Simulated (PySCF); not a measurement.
# GeH₇NSi: core binding energies at several levels of theory, part 2 of 2

PySCF 2.14.0. Atoms count from 0. The steps go on from the part before.

### 8 X-ray photoelectron lines: SCAN, X2C

What the job is given:

```
{"job": {"kind": "xps", "basis": "pcX-1"}, "charge": 0, "multiplicity": 1}
N      1.651992     0.791215     0.562818
Ge     0.592827    -0.663942     0.154778
Si    -1.670733     0.060753     0.322385
H      2.643758     0.573095     0.625248
H      1.543669     1.572368    -0.079386
H      0.854434    -1.277507    -1.248694
H      0.918900    -1.740535     1.208395
H     -2.600657    -1.045209    -0.064516
H     -1.905300     1.218888    -0.595786
H     -1.978972     0.487789     1.720712
```

Level: delta-SCF UKS SCAN, pcX-1 on the ionised atom, pcseg-1 elsewhere, spin-free X2C.

Output:

```text
ground state, core basis on atom 0 (N), 104 functions
  cycle   1  E = -2442.89221643  |g| = 4.47e-01
  cycle   2  E = -2442.78426924  |g| = 8.15e-01
  cycle   3  E = -2442.93428911  |g| = 6.71e-02
  cycle   4  E = -2442.93563167  |g| = 1.48e-02
  cycle   5  E = -2442.93569077  |g| = 5.54e-03
  cycle   6  E = -2442.93569997  |g| = 2.08e-03
  cycle   7  E = -2442.93569865  |g| = 3.01e-04
  E(ground) = -2443.09815505 Eh
hole in N 1s of atom 0
  cycle   1  E = -2427.37286849  |g| = 1.85e+00
  cycle   2  E = -2426.75069857  |g| = 2.02e+00
  cycle   3  E = -2428.02183146  |g| = 3.77e-01
  cycle   4  E = -2428.06908182  |g| = 7.52e-02
  cycle   5  E = -2428.07236184  |g| = 2.63e-02
  cycle   6  E = -2428.07289310  |g| = 5.20e-03
  cycle   7  E = -2428.07290683  |g| = 1.66e-03
  cycle   8  E = -2428.07290992  |g| = 6.80e-04
  cycle   9  E = -2428.07291018  |g| = 1.12e-04
  E(ion) = -2428.23541774 Eh   <S^2> = 0.7656   hole on atom = 1.000   binding energy = 404.436 eV
ground state, core basis on atom 2 (Si), 116 functions
  cycle   1  E = -2443.03074458  |g| = 1.82e-01
  cycle   2  E = -2443.03037313  |g| = 5.76e-02
  cycle   3  E = -2443.02965178  |g| = 7.65e-02
  cycle   4  E = -2443.03104414  |g| = 6.72e-03
  cycle   5  E = -2443.03104678  |g| = 4.54e-04
  E(ground) = -2443.15370984 Eh
hole in Si 1s of atom 2
  cycle   1  E = -2374.10713427  |g| = 4.35e+00
  cycle   2  E = -2373.94147242  |g| = 2.19e+00
  cycle   3  E = -2374.58497638  |g| = 9.35e-01
  cycle   4  E = -2375.09931010  |g| = 3.86e-01
  cycle   5  E = -2375.15263415  |g| = 1.91e-01
  cycle   6  E = -2375.17248388  |g| = 2.69e-02
  cycle   7  E = -2375.17290700  |g| = 5.80e-03
  cycle   8  E = -2375.17292337  |g| = 1.94e-03
  cycle   9  E = -2375.17292398  |g| = 6.52e-04
  cycle  10  E = -2375.17292576  |g| = 1.98e-04
  E(ion) = -2375.30413860 Eh   <S^2> = 0.7524   hole on atom = 1.000   binding energy = 1846.281 eV
hole in Si 2p of atom 2
  cycle   1  E = -2438.76242119  |g| = 1.22e+00
  cycle   2  E = -2438.66491516  |g| = 1.04e+00
  cycle   3  E = -2439.05968538  |g| = 2.14e-01
  cycle   4  E = -2439.08480959  |g| = 1.20e-01
  cycle   5  E = -2439.09040672  |g| = 5.17e-02
  cycle   6  E = -2439.09196517  |g| = 4.35e-03
  cycle   7  E = -2439.09197758  |g| = 1.62e-03
  cycle   8  E = -2439.09197978  |g| = 3.11e-04
  E(ion) = -2439.22692248 Eh   <S^2> = 0.7525   hole on atom = 1.002   binding energy = 106.853 eV
  2p3/2 = 106.642 eV   2p1/2 = 107.262 eV
```

Run time: 9.1 s. Hardware: 1 thread of Arm Neoverse V2, shared host; peak memory 0.5 GiB.

The holes in one table. −ε is the ground-state orbital energy:

```
       hole  stands for                 environment  ΔSCF (eV; 2p as the shell's mean)  −ε (eV)   ⟨S²⟩
  N1s on N0          N0  nitrogen bonded to Ge, 2 H                             404.44    385.3  0.766
Si1s on Si2         Si2   silicon bonded to Ge, 3 H                            1846.28   1793.3  0.752
Si2p on Si2         Si2   silicon bonded to Ge, 3 H                             106.85     96.2  0.753
```

With the spin-orbit splitting: Si2 2p3/2 106.64, 2p1/2 107.26 eV. The table gives each 2p level as the mean over the whole 2p shell (two parts 2p3/2, one part 2p1/2), which differs a little from the single hole in the log.

### 9 X-ray photoelectron lines: SCAN, X2C

The job, as its differences from that of step 8:

```diff
@@ -1,2 +1,2 @@
-{"job": {"kind": "xps", "basis": "pcX-1"}, "charge": 0, "multiplicity": 1}
+{"job": {"kind": "xps", "basis": "def2-TZVP"}, "charge": 0, "multiplicity": 1}
 N      1.651992     0.791215     0.562818
```

Level: delta-SCF UKS SCAN, def2-TZVP on the ionised atom, pcseg-1 elsewhere, spin-free X2C.

Output:

```text
ground state, core basis on atom 0 (N), 111 functions
  cycle   1  E = -2442.91818532  |g| = 4.76e-01
  cycle   2  E = -2442.78388500  |g| = 8.89e-01
  cycle   3  E = -2442.96679045  |g| = 6.95e-02
  cycle   4  E = -2442.96829266  |g| = 1.59e-02
  cycle   5  E = -2442.96837640  |g| = 5.03e-03
  cycle   6  E = -2442.96838728  |g| = 1.43e-03
  cycle   7  E = -2442.96838623  |g| = 2.60e-04
  E(ground) = -2443.13144518 Eh
hole in N 1s of atom 0
  cycle   1  E = -2427.39894328  |g| = 1.80e+00
  cycle   2  E = -2426.81854530  |g| = 1.84e+00
  cycle   3  E = -2428.01031680  |g| = 4.33e-01
  cycle   4  E = -2428.08103909  |g| = 7.85e-02
  cycle   5  E = -2428.08475466  |g| = 2.44e-02
  cycle   6  E = -2428.08517846  |g| = 4.51e-03
  cycle   7  E = -2428.08519099  |g| = 1.86e-03
  cycle   8  E = -2428.08519580  |g| = 5.97e-04
  cycle   9  E = -2428.08519735  |g| = 1.67e-04
  E(ion) = -2428.24768402 Eh   <S^2> = 0.7648   hole on atom = 1.000   binding energy = 405.008 eV
ground state, core basis on atom 2 (Si), 113 functions
  cycle   1  E = -2442.97635730  |g| = 4.28e-02
  cycle   2  E = -2442.97640696  |g| = 2.57e-02
  cycle   3  E = -2442.97646717  |g| = 1.11e-02
  cycle   4  E = -2442.97649831  |g| = 1.41e-03
  cycle   5  E = -2442.97649777  |g| = 4.63e-04
  E(ground) = -2443.10001296 Eh
hole in Si 1s of atom 2
  cycle   1  E = -2374.03198559  |g| = 2.95e+00
  cycle   2  E = -2372.39927444  |g| = 2.07e+00
  cycle   3  E = -2371.38486513  |g| = 1.99e+00
  cycle   4  E = -2374.88161577  |g| = 3.69e-01
  cycle   5  E = -2374.95277038  |g| = 1.70e-01
  cycle   6  E = -2374.97615179  |g| = 4.76e-02
  cycle   7  E = -2374.97760090  |g| = 1.63e-02
  cycle   8  E = -2374.97776347  |g| = 2.86e-03
  cycle   9  E = -2374.97776761  |g| = 1.43e-03
  cycle  10  E = -2374.97776814  |g| = 4.77e-04
  E(ion) = -2375.10939301 Eh   <S^2> = 0.7523   hole on atom = 1.000   binding energy = 1850.119 eV
hole in Si 2p of atom 2
  cycle   1  E = -2438.70559648  |g| = 1.18e+00
  cycle   2  E = -2437.91042949  |g| = 1.37e+00
  cycle   3  E = -2438.81160723  |g| = 6.17e-01
  cycle   4  E = -2439.01688733  |g| = 1.55e-01
  cycle   5  E = -2439.02530767  |g| = 8.40e-02
  cycle   6  E = -2439.03012086  |g| = 1.49e-02
  cycle   7  E = -2439.03025981  |g| = 3.39e-03
  cycle   8  E = -2439.03026894  |g| = 1.34e-03
  cycle   9  E = -2439.03027021  |g| = 3.93e-04
  E(ion) = -2439.16631945 Eh   <S^2> = 0.7520   hole on atom = 1.003   binding energy = 107.041 eV
  2p3/2 = 106.840 eV   2p1/2 = 107.451 eV
```

Run time: 11 s. Hardware: 1 thread of Arm Neoverse V2, shared host; peak memory 0.5 GiB.

Binding energies by hole, beside the orbital energy of the ground state; the difference holds orbital relaxation and, for a density functional, its self-interaction error:

```
       hole  stands for                 environment  ΔSCF (eV; 2p as the shell's mean)  −ε (eV)   ⟨S²⟩
  N1s on N0          N0  nitrogen bonded to Ge, 2 H                             405.01    385.5  0.765
Si1s on Si2         Si2   silicon bonded to Ge, 3 H                            1850.12   1794.3  0.752
Si2p on Si2         Si2   silicon bonded to Ge, 3 H                             107.04     96.3  0.752
```

With the spin-orbit splitting: Si2 2p3/2 106.84, 2p1/2 107.45 eV. The table gives each 2p level as the mean over the whole 2p shell (two parts 2p3/2, one part 2p1/2), which differs a little from the single hole in the log.

### 10 Core-electron binding energies: SCAN, non-relativistic

The job, as its differences from that of step 9:

```diff
@@ -1,2 +1,2 @@
-{"job": {"kind": "xps", "basis": "def2-TZVP"}, "charge": 0, "multiplicity": 1}
+{"job": {"kind": "xps", "x2c": false}, "charge": 0, "multiplicity": 1}
 N      1.651992     0.791215     0.562818
```

Level: delta-SCF UKS SCAN, pcX-2 on the ionised atom, pcseg-1 elsewhere, non-relativistic.

Output:

```text
ground state, core basis on atom 0 (N), 125 functions
  cycle   1  E = -2425.11082680  |g| = 5.02e-01
  cycle   2  E = -2424.97410760  |g| = 9.13e-01
  cycle   3  E = -2425.16259345  |g| = 9.01e-02
  cycle   4  E = -2425.16470315  |g| = 2.34e-02
  cycle   5  E = -2425.16484721  |g| = 7.36e-03
  cycle   6  E = -2425.16486088  |g| = 2.59e-03
  cycle   7  E = -2425.16486291  |g| = 3.24e-04
  E(ground) = -2425.32580341 Eh
hole in N 1s of atom 0
  cycle   1  E = -2409.60205116  |g| = 1.85e+00
  cycle   2  E = -2408.97655062  |g| = 2.05e+00
  cycle   3  E = -2410.26367317  |g| = 3.59e-01
  cycle   4  E = -2410.30570139  |g| = 8.02e-02
  cycle   5  E = -2410.30936619  |g| = 2.61e-02
  cycle   6  E = -2410.30985662  |g| = 5.61e-03
  cycle   7  E = -2410.30987559  |g| = 2.01e-03
  cycle   8  E = -2410.30987769  |g| = 7.33e-04
  cycle   9  E = -2410.30987735  |g| = 1.83e-04
  E(ion) = -2410.47035147 Eh   <S^2> = 0.7661   hole on atom = 1.000   binding energy = 404.237 eV
ground state, core basis on atom 2 (Si), 136 functions
  cycle   1  E = -2425.18330167  |g| = 2.42e-02
  cycle   2  E = -2425.18331590  |g| = 1.20e-02
  cycle   3  E = -2425.18331881  |g| = 1.20e-02
  cycle   4  E = -2425.18335380  |g| = 1.60e-03
  cycle   5  E = -2425.18335785  |g| = 3.88e-04
  E(ground) = -2425.30576618 Eh
hole in Si 1s of atom 2
  cycle   1  E = -2356.42742287  |g| = 4.32e+00
  cycle   2  E = -2354.87005756  |g| = 2.45e+00
  cycle   3  E = -2352.80288928  |g| = 2.20e+00
  cycle   4  E = -2357.43273024  |g| = 3.05e-01
  cycle   5  E = -2357.46086147  |g| = 2.04e-01
  cycle   6  E = -2357.48651549  |g| = 4.49e-02
  cycle   7  E = -2357.48757608  |g| = 2.20e-02
  cycle   8  E = -2357.48781378  |g| = 7.59e-03
  cycle   9  E = -2357.48784793  |g| = 1.03e-03
  cycle  10  E = -2357.48784629  |g| = 3.61e-04
  E(ion) = -2357.61728284 Eh   <S^2> = 0.7525   hole on atom = 1.000   binding energy = 1841.897 eV
hole in Si 2p of atom 2
  cycle   1  E = -2420.91679084  |g| = 1.22e+00
  cycle   2  E = -2420.72385309  |g| = 1.11e+00
  cycle   3  E = -2421.19434276  |g| = 2.83e-01
  cycle   4  E = -2421.23608896  |g| = 1.52e-01
  cycle   5  E = -2421.24465887  |g| = 6.20e-02
  cycle   6  E = -2421.24697527  |g| = 6.73e-03
  cycle   7  E = -2421.24699952  |g| = 2.34e-03
  cycle   8  E = -2421.24700130  |g| = 3.52e-04
  E(ion) = -2421.38137478 Eh   <S^2> = 0.7524   hole on atom = 1.002   binding energy = 106.788 eV
  2p3/2 = 106.580 eV   2p1/2 = 107.196 eV
```

Run time: 11 s. Hardware: 1 thread of Arm Neoverse V2, shared host; peak memory 0.5 GiB.

Binding energies by hole, beside the orbital energy of the ground state; the difference holds orbital relaxation and, for a density functional, its self-interaction error:

```
       hole  stands for                 environment  ΔSCF (eV; 2p as the shell's mean)  −ε (eV)   ⟨S²⟩
  N1s on N0          N0  nitrogen bonded to Ge, 2 H                             404.24    385.4  0.766
Si1s on Si2         Si2   silicon bonded to Ge, 3 H                            1841.90   1789.1  0.753
Si2p on Si2         Si2   silicon bonded to Ge, 3 H                             106.79     96.2  0.752
```

With the spin-orbit splitting: Si2 2p3/2 106.58, 2p1/2 107.20 eV. The table gives each 2p level as the mean over the whole 2p shell (two parts 2p3/2, one part 2p1/2), which differs a little from the single hole in the log.

### 11 Summary of results

This closing draws on all 2 parts.

| quantity | value |
| --- | --- |
| point group | C1 |
| rotational constants (main isotopes) | 10.28, 2.94, 2.44 GHz |
| N1s binding energies, SCAN/pcX-2 | N0 404.43 eV |
| Si1s binding energies, SCAN/pcX-2 | Si2 1846.25 eV |
| Si2p binding energies, SCAN/pcX-2 | Si2 106.75 eV |
| N1s binding energies, B3LYP/pcX-2 | N0 404.36 eV |
| Si1s binding energies, B3LYP/pcX-2 | Si2 1844.89 eV |
| Si2p binding energies, B3LYP/pcX-2 | Si2 106.70 eV |
| N1s binding energies, PBE0/pcX-2 | N0 403.88 eV |
| Si1s binding energies, PBE0/pcX-2 | Si2 1844.05 eV |
| Si2p binding energies, PBE0/pcX-2 | Si2 106.38 eV |
| N1s binding energies, PBE/pcX-2 | N0 403.56 eV |
| Si1s binding energies, PBE/pcX-2 | Si2 1842.92 eV |
| Si2p binding energies, PBE/pcX-2 | Si2 106.06 eV |
| N1s binding energies, HF/pcX-2 | N0 404.04 eV |
| Si1s binding energies, HF/pcX-2 | Si2 1847.10 eV |
| Si2p binding energies, HF/pcX-2 | Si2 106.18 eV |
| N1s binding energies, SCAN/pcX-1 | N0 404.44 eV |
| Si1s binding energies, SCAN/pcX-1 | Si2 1846.28 eV |
| Si2p binding energies, SCAN/pcX-1 | Si2 106.85 eV |
| N1s binding energies, SCAN/def2-TZVP | N0 405.01 eV |
| Si1s binding energies, SCAN/def2-TZVP | Si2 1850.12 eV |
| Si2p binding energies, SCAN/def2-TZVP | Si2 107.04 eV |
| N1s binding energies, SCAN/pcX-2, non-relativistic | N0 404.24 eV |
| Si1s binding energies, SCAN/pcX-2, non-relativistic | Si2 1841.90 eV |
| Si2p binding energies, SCAN/pcX-2, non-relativistic | Si2 106.79 eV |

What this shows: Over 5 steps the energy fell by 0.183 eV; of the close pairs, Si2–H7 changed most, 1.434 to 1.496 Å.
